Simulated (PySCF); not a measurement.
# C4H13GeP: a tour of settings

Aim: see how C4H13GeP (`C[C](C)(C)[GeH2][PH2]`) answers to the choice of functional, basis, grid and SCF options, and what happens with inputs that are wrong on purpose.

Computed with PySCF 2.14.0, with density-fitted response routines of our own, on a single molecule in the gas phase. Atoms count from 0, in the outputs and in this text.

## (1) The molecule as given

19 atoms, charge 0, multiplicity 1; geometry from: GFN2-xTB.

Bonds of the start (Å): C0–C1 1.52, C1–C2 1.52, C1–C3 1.52, C1–Ge4 2.02, Ge4–P5 2.31, C0–H6 1.09, C0–H7 1.09, C0–H8 1.09, C2–H9 1.09, C2–H10 1.09, C2–H11 1.09, C3–H12 1.09, C3–H13 1.09, C3–H14 1.09, Ge4–H15 1.52, Ge4–H16 1.52, P5–H17 1.39, P5–H18 1.39.

## (2) Shielding tensors: LC-wPBE/SBKJC-VDZ

Job settings and geometry (Å):

```
{"job": {"kind": "nmr", "xc": "LC-wPBE", "basis": "SBKJC-VDZ", "pop": true, "scf": {"guess": "1e", "max_cycle": 84}}, "charge": 0, "multiplicity": 1}
C     -1.048719     0.972244    -0.944349
C     -0.561679    -0.069723     0.054380
C     -0.418340    -1.419264    -0.638342
C     -1.545205    -0.184106     1.211732
Ge     1.244525     0.514553     0.743501
P      2.758507     0.741523    -0.984860
H     -0.336987     1.076369    -1.764138
H     -1.157198     1.942549    -0.460694
H     -2.014287     0.687833    -1.362499
H     -0.035370    -2.168250     0.054939
H      0.269650    -1.344501    -1.481167
H     -1.380927    -1.764263    -1.015892
H     -2.525236    -0.495569     0.849206
H     -1.654666     0.774350     1.717138
H     -1.199348    -0.917156     1.939186
H      1.710069    -0.421840     1.851584
H      1.107981     1.852647     1.447085
H      3.838411     0.861003    -0.121854
H      2.939017    -0.629149    -1.102420
```

Level: GIAO LC-wPBE/SBKJC-VDZ NMR shielding, non-relativistic, gas phase.

Run with:

```sh
$ OMP_NUM_THREADS=1 python probes_run.py task.json out
```

This one command runs all jobs of the session in turn.

Standard output:

```text
final grid: 139632 points
cycle   1  E = 57.4999981128  dE =  5.521e+01  |g| = 4.442e+00  |ddm| = 1.015e+02
cycle   2  E = 12.4685515408  dE = -4.503e+01  |g| = 6.742e+00  |ddm| = 8.261e+01
cycle   3  E = 3.6137893723  dE = -8.855e+00  |g| = 6.429e+00  |ddm| = 2.885e+01
cycle   4  E = 3.0029487842  dE = -6.108e-01  |g| = 6.407e+00  |ddm| = 2.251e+00
cycle   5  E = 2.7872270662  dE = -2.157e-01  |g| = 6.391e+00  |ddm| = 1.710e+00
cycle   6  E = 2.5288935887  dE = -2.583e-01  |g| = 6.374e+00  |ddm| = 2.473e+00
cycle   7  E = 2.5249544779  dE = -3.939e-03  |g| = 6.376e+00  |ddm| = 3.349e-01
cycle   8  E = 2.3906261507  dE = -1.343e-01  |g| = 6.365e+00  |ddm| = 1.383e+00
cycle   9  E = 2.3132848694  dE = -7.734e-02  |g| = 6.363e+00  |ddm| = 1.476e+00
cycle  10  E = 54.5652046317  dE =  5.225e+01  |g| = 4.955e+00  |ddm| = 8.440e+01
[... 64 cycles left out ...]
cycle  75  E = -0.5660922814  dE =  2.427e-02  |g| = 6.243e+00  |ddm| = 1.248e+00
cycle  76  E = -0.5543564594  dE =  1.174e-02  |g| = 6.236e+00  |ddm| = 1.171e+00
cycle  77  E = -0.5883188264  dE = -3.396e-02  |g| = 6.244e+00  |ddm| = 1.228e+00
cycle  78  E = -0.5649285570  dE =  2.339e-02  |g| = 6.241e+00  |ddm| = 8.004e-01
cycle  79  E = -0.5626523882  dE =  2.276e-03  |g| = 6.245e+00  |ddm| = 1.003e+00
cycle  80  E = -0.4373815679  dE =  1.253e-01  |g| = 6.266e+00  |ddm| = 2.560e+00
cycle  81  E = -0.3049710672  dE =  1.324e-01  |g| = 6.279e+00  |ddm| = 2.201e+00
cycle  82  E = 54.6738806472  dE =  5.498e+01  |g| = 4.972e+00  |ddm| = 9.044e+01
cycle  83  E = -0.5732351819  dE = -5.525e+01  |g| = 6.255e+00  |ddm| = 9.123e+01
cycle  84  E = -0.6899499390  dE = -1.167e-01  |g| = 6.246e+00  |ddm| = 1.307e+00
SCF not converged, last energy = -0.6899499390
```

It took 88 s on 1 thread of Arm Neoverse N1, shared host; peak memory 0.53 GiB.

Diagnosis: After 84 cycles the gradient is still 6.2e+00, from the 1e guess. Cure: go back to the standard guess, DIIS and geometry, then add damping if needed. Numbers printed on the way are no properties of the molecule.

## (3) Excited states and response: PBE0/3-21G

Settings changed since step 2:

```diff
@@ -1,2 +1,2 @@
-{"job": {"kind": "nmr", "xc": "LC-wPBE", "basis": "SBKJC-VDZ", "pop": true, "scf": {"guess": "1e", "max_cycle": 84}}, "charge": 0, "multiplicity": 1}
+{"job": {"kind": "uv", "xc": "PBE0", "basis": "3-21G", "nstates": 1, "ntriplets": 2, "tda": false, "grid": 3}, "charge": 0, "multiplicity": 1}
 C     -1.048719     0.972244    -0.944349
```

Method: TDDFT PBE0/3-21G, vertical, gas phase, core orbitals frozen in the response.

Standard output:

```text
coarse grid: 66688 points
cycle   1  E = -2565.3210075242  dE = -1.796e+00  |g| = 3.530e-01  |ddm| = 3.729e+00
cycle   2  E = -2565.3181684089  dE =  2.839e-03  |g| = 3.766e-01  |ddm| = 9.990e-01
cycle   3  E = -2565.3573884077  dE = -3.922e-02  |g| = 3.940e-02  |ddm| = 5.125e-01
cycle   4  E = -2565.3577407815  dE = -3.524e-04  |g| = 1.807e-02  |ddm| = 7.315e-02
cycle   5  E = -2565.3578249487  dE = -8.417e-05  |g| = 2.395e-03  |ddm| = 2.265e-02
cycle   6  E = -2565.3578269148  dE = -1.966e-06  |g| = 5.084e-04  |ddm| = 5.254e-03
final grid: 223800 points
cycle   7  E = -2565.3577442608  dE = -1.296e-07  |g| = 4.245e-04  |ddm| = 2.340e-03
cycle   8  E = -2565.3577442778  dE = -1.701e-08  |g| = 3.805e-04  |ddm| = 1.317e-03
cycle   9  E = -2565.3577443251  dE = -4.732e-08  |g| = 3.818e-05  |ddm| = 5.913e-04
cycle  10  E = -2565.3577443255  dE = -3.756e-10  |g| = 4.982e-06  |ddm| = 5.286e-05
converged SCF energy = -2565.3577443255

Static polarisability (au): isotropic 87.441, principal 73.943 83.518 104.862

Singlet excitations
state   eV       nm        f      main configurations
  1   7.1038    174.5   0.04261   H->L+1 0.41, H-1->L 0.30, H->L 0.25

Triplet excitations (Tamm-Dancoff, eV): 5.8506 6.2134
```

Wall time 19 s (1 thread of Arm Neoverse N1, shared host); peak memory 0.57 GiB.

The orbitals next to the gap, with their largest atomic shares:

| orbital | eV | atoms |
| --- | --- | --- |
| HOMO−3 | -9.34 | C0 26 %, C1 22 %, C2 12 % |
| HOMO−2 | -8.96 | H16 30 %, Ge4 29 %, P5 19 % |
| HOMO−1 | -7.58 | C1 33 %, Ge4 24 %, P5 7 % |
| HOMO | -7.24 | P5 79 %, Ge4 10 %, H15 5 % |
| LUMO | 0.79 | Ge4 51 %, P5 38 % |
| LUMO+1 | 1.21 | P5 28 %, Ge4 19 %, H17 17 % |
| LUMO+2 | 1.79 | Ge4 40 %, P5 23 %, C1 17 % |

With each of the 1 states as a Gaussian band of 0.4 eV half-width at 1/e, the curve within the window shown has maxima at 174 nm (ε 1,700) L/(mol cm). Beyond the last state computed it falls off for lack of states. The curve at chosen wavelengths:

```json
{"nm": "167", "ε (L/mol/cm)": "983"}
{"nm": "168", "ε (L/mol/cm)": "1145"}
{"nm": "169", "ε (L/mol/cm)": "1301"}
{"nm": "170", "ε (L/mol/cm)": "1441"}
{"nm": "171", "ε (L/mol/cm)": "1559"}
{"nm": "172", "ε (L/mol/cm)": "1648"}
{"nm": "173", "ε (L/mol/cm)": "1705"}
{"nm": "174", "ε (L/mol/cm)": "1725"}
{"nm": "175", "ε (L/mol/cm)": "1710"}
{"nm": "176", "ε (L/mol/cm)": "1662"}
{"nm": "177", "ε (L/mol/cm)": "1583"}
{"nm": "178", "ε (L/mol/cm)": "1481"}
{"nm": "179", "ε (L/mol/cm)": "1360"}
{"nm": "180", "ε (L/mol/cm)": "1228"}
{"nm": "181", "ε (L/mol/cm)": "1089"}
{"nm": "182", "ε (L/mol/cm)": "951"}
{"nm": "183", "ε (L/mol/cm)": "817"}
{"nm": "184", "ε (L/mol/cm)": "692"}
{"nm": "185", "ε (L/mol/cm)": "577"}
{"nm": "186", "ε (L/mol/cm)": "475"}
{"nm": "187", "ε (L/mol/cm)": "385"}
{"nm": "188", "ε (L/mol/cm)": "308"}
{"nm": "189", "ε (L/mol/cm)": "243"}
{"nm": "190", "ε (L/mol/cm)": "190"}
```

Ground-state properties from the same run:

| property | computed |
| --- | --- |
| dipole moment (D) | 1.54 |
| polarisability (Å³) | 12.96 |
| HOMO–LUMO gap (eV) | 8.02 |
| −ε(HOMO) (eV) | 7.24 |

## (4) Spin-spin couplings: PBE0/3-21G

Settings changed since step 3:

```diff
@@ -1,2 +1,2 @@
-{"job": {"kind": "uv", "xc": "PBE0", "basis": "3-21G", "nstates": 1, "ntriplets": 2, "tda": false, "grid": 3}, "charge": 0, "multiplicity": 1}
+{"job": {"kind": "j", "xc": "PBE0", "basis": "3-21G", "scf": {"max_cycle": 84}}, "charge": 0, "multiplicity": 1}
 C     -1.048719     0.972244    -0.944349
```

With the program's defaults for keys left out, this is: PBE0/3-21G indirect spin-spin coupling, non-relativistic, gas phase.

Standard output:

```text
final grid: 139632 points
cycle   1  E = -2565.3208976111  dE = -1.796e+00  |g| = 3.531e-01  |ddm| = 3.729e+00
cycle   2  E = -2565.3180455721  dE =  2.852e-03  |g| = 3.768e-01  |ddm| = 9.992e-01
cycle   3  E = -2565.3573032181  dE = -3.926e-02  |g| = 3.943e-02  |ddm| = 5.127e-01
cycle   4  E = -2565.3576559730  dE = -3.528e-04  |g| = 1.808e-02  |ddm| = 7.319e-02
cycle   5  E = -2565.3577402308  dE = -8.426e-05  |g| = 2.398e-03  |ddm| = 2.266e-02
cycle   6  E = -2565.3577422013  dE = -1.970e-06  |g| = 5.085e-04  |ddm| = 5.257e-03
cycle   7  E = -2565.3577422962  dE = -9.498e-08  |g| = 8.053e-05  |ddm| = 1.009e-03
cycle   8  E = -2565.3577422985  dE = -2.266e-09  |g| = 1.879e-05  |ddm| = 1.515e-04
cycle   9  E = -2565.3577422986  dE = -9.095e-11  |g| = 5.827e-06  |ddm| = 2.898e-05
converged SCF energy = -2565.3577422986

Indirect spin-spin couplings (Hz)
  i      j    bonds     total        FC       PSO       DSO        SD
  0 C    1 C    1     29.287    29.225    -0.264     0.325         -
  0 C    2 C    2     -1.227    -1.154    -0.119     0.045         -
  0 C    3 C    2     -1.246    -1.171    -0.116     0.042         -
  0 C    5 P    3      2.145     2.161    -0.016     0.007    -0.007
  0 C    6 H    1     99.033    96.951     1.051     1.031         -
  0 C    7 H    1     98.524    96.434     1.080     1.010         -
  0 C    8 H    1     99.211    97.205     1.053     0.953         -
  0 C    9 H    3      7.264     7.465     0.166    -0.367         -
  0 C   10 H    3      1.686     1.541    -0.031     0.177         -
  0 C   11 H    3      2.349     2.267    -0.021     0.103         -
  0 C   12 H    3      2.464     2.381    -0.024     0.107         -
  0 C   13 H    3      1.563     1.447    -0.027     0.143         -
  0 C   14 H    3      7.168     7.376     0.165    -0.373         -
  0 C   15 H    3      2.153     2.798     0.094    -0.738         -
  0 C   16 H    3      0.369     0.388    -0.008    -0.011         -
  0 C   17 H    4     -0.293     0.011     0.047    -0.352         -
  1 C    2 C    1     29.392    29.311    -0.244     0.325         -
  1 C    3 C    1     29.607    29.585    -0.299     0.321         -
  1 C    5 P    2      5.447     5.280     0.117    -0.058     0.107
  1 C    6 H    2     -3.287    -3.574     0.025     0.262         -
  1 C    7 H    2     -3.198    -3.461     0.021     0.241         -
  1 C    8 H    2     -3.385    -3.667     0.114     0.168         -
  1 C    9 H    2     -3.189    -3.452     0.023     0.240         -
  1 C   10 H    2     -3.171    -3.457     0.027     0.259         -
  1 C   11 H    2     -3.378    -3.664     0.118     0.169         -
  1 C   12 H    2     -3.530    -3.810     0.111     0.169         -
  1 C   13 H    2     -3.396    -3.650     0.026     0.229         -
  1 C   14 H    2     -3.446    -3.702     0.029     0.227         -
  1 C   15 H    2      2.817     3.224    -0.007    -0.400         -
  1 C   16 H    2      0.829     1.220    -0.007    -0.385         -
  1 C   17 H    3      3.306     3.783     0.032    -0.509         -
  1 C   18 H    3     -0.152    -0.124    -0.018    -0.010         -
  2 C    3 C    2     -1.172    -1.100    -0.114     0.042         -
  2 C    5 P    3     -0.683    -0.636    -0.020     0.001    -0.028
  2 C    6 H    3      1.535     1.398    -0.025     0.162         -
  2 C    7 H    3      7.393     7.594     0.168    -0.368         -
  2 C    8 H    3      2.621     2.533    -0.027     0.115         -
  2 C    9 H    1     98.134    96.040     1.089     1.006         -
  2 C   10 H    1     97.734    95.614     1.090     1.030         -
  2 C   11 H    1     99.865    97.889     1.029     0.947         -
  2 C   12 H    3      2.600     2.515    -0.025     0.110         -
  2 C   13 H    3      7.321     7.527     0.167    -0.373         -
  2 C   14 H    3      1.516     1.400    -0.024     0.140         -
  2 C   15 H    3     -0.009     0.058     0.000    -0.067         -
  2 C   16 H    3      2.474     3.111     0.095    -0.732         -
  2 C   17 H    4     -0.390    -0.133     0.037    -0.294         -
  2 C   18 H    4      0.293     0.099    -0.061     0.254         -
  3 C    5 P    3     -0.291    -0.186    -0.038    -0.149     0.082
  3 C    6 H    3      7.243     7.442     0.166    -0.365         -
  3 C    7 H    3      1.639     1.523    -0.027     0.144         -
  3 C    8 H    3      2.289     2.214    -0.020     0.095         -
  3 C    9 H    3      1.439     1.330    -0.023     0.132         -
  3 C   10 H    3      7.174     7.374     0.165    -0.364         -
  3 C   11 H    3      2.516     2.431    -0.024     0.109         -
  3 C   12 H    1    100.269    98.296     1.042     0.931         -
  3 C   13 H    1     98.163    96.103     1.081     0.979         -
  3 C   14 H    1     97.946    95.880     1.087     0.979         -
  3 C   15 H    3      0.191     0.184    -0.010     0.017         -
  3 C   16 H    3      0.293     0.307    -0.006    -0.009         -
  3 C   17 H    4     -0.642    -0.331     0.065    -0.375         -
  3 C   18 H    4     -0.386    -0.197     0.062    -0.250         -
  5 P    6 H    4      1.063     0.515     0.157     0.513    -0.123
  5 P    7 H    4     -0.303    -0.256     0.112    -0.135    -0.023
  5 P    9 H    4     -0.282    -0.004    -0.029    -0.156    -0.093
  5 P   10 H    4      0.732     0.334     0.139     0.462    -0.202
  5 P   11 H    4     -0.597    -0.376     0.182    -0.337    -0.066
  5 P   12 H    4      2.797     3.203     0.091    -0.495    -0.003
  5 P   14 H    4     -0.221     0.331    -0.021    -0.568     0.038
  5 P   15 H    2     -8.653    -7.169    -0.392    -0.844    -0.247
  5 P   16 H    2     16.689    17.421    -0.022    -0.658    -0.051
  5 P   17 H    1    101.598    95.499     5.186     0.940    -0.026
  5 P   18 H    1    100.411    94.176     5.262     0.979    -0.006
  6 H    7 H    2    -13.224   -12.624     0.891    -1.491         -
  6 H    8 H    2    -13.371   -12.576     0.904    -1.700         -
  6 H    9 H    4     -0.630     0.037     0.583    -1.249         -
  6 H   10 H    4      1.107    -0.193    -0.730     2.030         -
  6 H   11 H    4     -0.189    -0.104     0.141    -0.225         -
  6 H   12 H    4     -0.926    -0.226     0.607    -1.307         -
  6 H   13 H    4     -0.623     0.056     0.589    -1.268         -
  6 H   14 H    4      1.215     2.161     0.793    -1.739         -
  6 H   15 H    4     -2.188     0.477     0.333    -2.998         -
  6 H   16 H    4     -0.714    -0.124     0.049    -0.640         -
  6 H   17 H    5     -1.115     0.032     0.055    -1.202         -
  7 H    8 H    2    -13.273   -12.421     0.920    -1.772         -
  7 H    9 H    4      1.174     2.134     0.797    -1.757         -
  7 H   10 H    4     -0.588     0.090     0.594    -1.272         -
  7 H   11 H    4     -0.971    -0.255     0.607    -1.323         -
  7 H   12 H    4     -0.193    -0.096     0.118    -0.215         -
  7 H   13 H    4      0.951    -0.201    -0.697     1.849         -
  7 H   14 H    4     -0.665     0.043     0.597    -1.306         -
  7 H   15 H    4     -1.871     0.544     0.304    -2.719         -
  7 H   16 H    4      1.312     0.002    -0.456     1.766         -
  7 H   17 H    5     -1.009     0.026     0.150    -1.186         -
  7 H   18 H    5     -0.926     0.011     0.247    -1.183         -
  8 H    9 H    4     -0.962    -0.236     0.614    -1.341         -
  8 H   11 H    4      0.638    -0.216    -0.661     1.516         -
  8 H   12 H    4      0.594    -0.245    -0.656     1.495         -
  8 H   13 H    4     -0.209    -0.089     0.131    -0.251         -
  8 H   14 H    4     -0.977    -0.239     0.613    -1.351         -
  8 H   15 H    4      2.118     3.773     0.517    -2.173         -
  8 H   16 H    4     -1.238    -0.447     0.439    -1.230         -
  8 H   17 H    5     -1.197    -0.092     0.341    -1.446         -
  8 H   18 H    5     -0.351     0.162     0.282    -0.796         -
  9 H   10 H    2    -12.880   -12.258     0.900    -1.522         -
  9 H   11 H    2    -13.344   -12.492     0.917    -1.768         -
  9 H   12 H    4     -0.211    -0.092     0.136    -0.255         -
  9 H   13 H    4     -0.705     0.010     0.600    -1.315         -
  9 H   14 H    4      0.924    -0.187    -0.671     1.782         -
  9 H   15 H    4      1.056    -0.041    -0.415     1.512         -
  9 H   16 H    4     -2.030     0.469     0.320    -2.819         -
  9 H   17 H    5     -0.697     0.059     0.084    -0.839         -
  9 H   18 H    5      0.752    -0.018    -0.225     0.995         -
 10 H   11 H    2    -13.408   -12.611     0.894    -1.691         -
 10 H   12 H    4     -0.909    -0.219     0.594    -1.283         -
 10 H   13 H    4      1.200     2.142     0.793    -1.735         -
 10 H   14 H    4     -0.657     0.039     0.597    -1.293         -
 10 H   15 H    4     -0.914    -0.070     0.101    -0.944         -
 10 H   16 H    4     -2.184     0.351     0.327    -2.861         -
 10 H   17 H    5     -0.853     0.034     0.028    -0.915         -
 10 H   18 H    5      1.858     0.076    -0.647     2.430         -
 11 H   12 H    4      0.656    -0.227    -0.685     1.568         -
 11 H   13 H    4     -0.928    -0.197     0.609    -1.341         -
 11 H   14 H    4     -0.175    -0.079     0.113    -0.209         -
 11 H   15 H    4     -1.297    -0.459     0.431    -1.269         -
 11 H   16 H    4      1.682     3.316     0.518    -2.152         -
 11 H   17 H    5     -1.049    -0.023     0.333    -1.360         -
 11 H   18 H    5     -0.152    -0.026     0.262    -0.388         -
 12 H   13 H    2    -13.493   -12.585     0.926    -1.834         -
 12 H   14 H    2    -13.467   -12.560     0.928    -1.836         -
 12 H   15 H    4     -1.049    -0.294     0.433    -1.188         -
 12 H   16 H    4     -1.156    -0.386     0.433    -1.203         -
 12 H   17 H    5     -0.553     0.454     0.326    -1.333         -
 12 H   18 H    5     -0.778    -0.190     0.320    -0.908         -
 13 H   14 H    2    -13.169   -12.422     0.925    -1.672         -
 13 H   15 H    4     -0.439    -0.047     0.019    -0.410         -
 13 H   16 H    4      1.248    -0.039    -0.450     1.737         -
 13 H   17 H    5     -1.018     0.067     0.183    -1.268         -
 13 H   18 H    5     -1.052    -0.022     0.283    -1.313         -
 14 H   15 H    4      1.302    -0.039    -0.463     1.805         -
 14 H   16 H    4     -0.638    -0.082     0.058    -0.613         -
 14 H   17 H    5     -0.927     0.069     0.160    -1.157         -
 14 H   18 H    5     -0.534    -0.017     0.125    -0.641         -
 15 H   16 H    2     -0.389     2.466     0.083    -2.937         -
 15 H   17 H    3      1.828     1.695    -0.125     0.259         -
 15 H   18 H    3      2.726     2.697    -0.131     0.160         -
 16 H   17 H    3     -0.105     0.321    -0.050    -0.377         -
 16 H   18 H    3      4.819     8.052     0.259    -3.491         -
 17 H   18 H    2    -12.336   -12.513     0.155     0.023         -
```

Run time: 34 s. Hardware: 1 thread of Arm Neoverse N1, shared host; peak memory 0.76 GiB.

The cap on cycles was not reached: the SCF converged in 9 cycles.

This basis has no tight s functions, so the Fermi-contact terms are rough.

Couplings of 1 Hz or more, nine at most for each number of bonds, with means over like pairs (isotopes 13C, 1H, 31P):

| pair | bonds | J (Hz) | Fermi contact (Hz) |
| --- | --- | --- | --- |
| P5–H17 | 1 | 101.0 | 94.8 |
| C0–H6 | 1 | 98.8 | 96.7 |
| C0–C1 | 1 | 29.4 | 29.4 |
| H6–H7 | 2 | -13.3 | -12.5 |
| H17–H18 | 2 | -12.3 | -12.5 |
| C1–P5 | 2 | 5.4 | 5.3 |
| P5–H15 | 2 | 4.0 | 5.1 |
| C1–H6 | 2 | -3.3 | -3.6 |
| C1–H15 | 2 | 1.8 | 2.2 |
| C0–C2 | 2 | -1.2 | -1.1 |
| C0–H9 | 3 | 3.8 | 3.8 |
| H15–H17 | 3 | 2.3 | 3.2 |
| C1–H17 | 3 | 1.6 | 1.8 |

The spin-dipole term was solved for some atoms only; pairs without it lack that part.

The response was solved for the nuclei of C, H, P alone, so couplings that need other nuclei can be missing.

Quadrupole couplings from the field gradients of the same density:

| atom | isotope | eQq/h (MHz) | η |
| --- | --- | --- | --- |
| Ge4 | 73Ge | -29.2 | 0.57 |

(Continued in part 2 of 2.)
